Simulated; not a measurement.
**Am⁷⁵⁺ in [Ar] 3d1.5 4p0.5: an all-electron calculation**

The task here is to estimate one member of a computed series from the others.

Method: scalar-relativistic Kohn-Sham, LDA (Slater exchange, Perdew-Wang correlation), spin-polarised, spherical densities, point nucleus; open shells are filled with parallel spins first. Code: a radial shooting solver on a logarithmic mesh, Libxc functionals.

**The system**

```
element       : americium (Z = 95)
charge        : +75
electrons     : 20
configuration : [Ar] 3d1.5 4p0.5
```

Set-up of the first run:

Input:

```text
Z 95
configuration [Ar] 3d1.5 4p0.5
relativity scalar-relativistic
functional lda,pw
spin polarised
nucleus point
c 137.035999084
```

Among the steps run: Self-consistent calculation.

One of the session's tables, all rows but one given; the rest of the session is left out.

It belongs to the step «Shells». From the orbitals of this run (lengths in bohr):

| level | <r> | outermost maximum (interpolated) | 90 % within | nodes |
| --- | --- | --- | --- | --- |
| 1s up | 0.01299 | 0.00765 | 0.0242 | 0 |
| 1s down | 0.01299 | 0.00765 | 0.0241 | 0 |
| 2s up | 0.05422 | 0.0458 | 0.0847 | 1 |
| 2s down | 0.05421 | 0.0458 | 0.0847 | 1 |
| 2p up | 0.05090 | 0.0395 | 0.0832 | 0 |
| 2p down | 0.05088 | 0.0395 | 0.0832 | 0 |
| 3s up | 0.1341 | 0.126 | 0.196 | 2 |
| 3s down | 0.1342 | 0.126 | 0.196 | 2 |
| 3p up | 0.1367 | 0.128 | 0.203 | 1 |
| 3p down | ? | ? | ? | ? |
| 3d up | 0.1224 | 0.103 | 0.187 | 0 |
| 3d down | 0.1225 | 0.103 | 0.187 | 0 |
| 4p up | 0.2643 | 0.267 | 0.377 | 2 |
| 4p down | 0.2644 | 0.267 | 0.377 | 2 |

Q: Estimate the row for 3p down from the others.

**Answer.** <r>: 0.1368; outermost maximum (interpolated): 0.129; 90 % within: 0.203; nodes: 1. In the column «<r>» it lies between 3p up (0.1367) and 4p up (0.2643).

The run behind this took 0.14 s of wall time on one thread (processor not recorded).
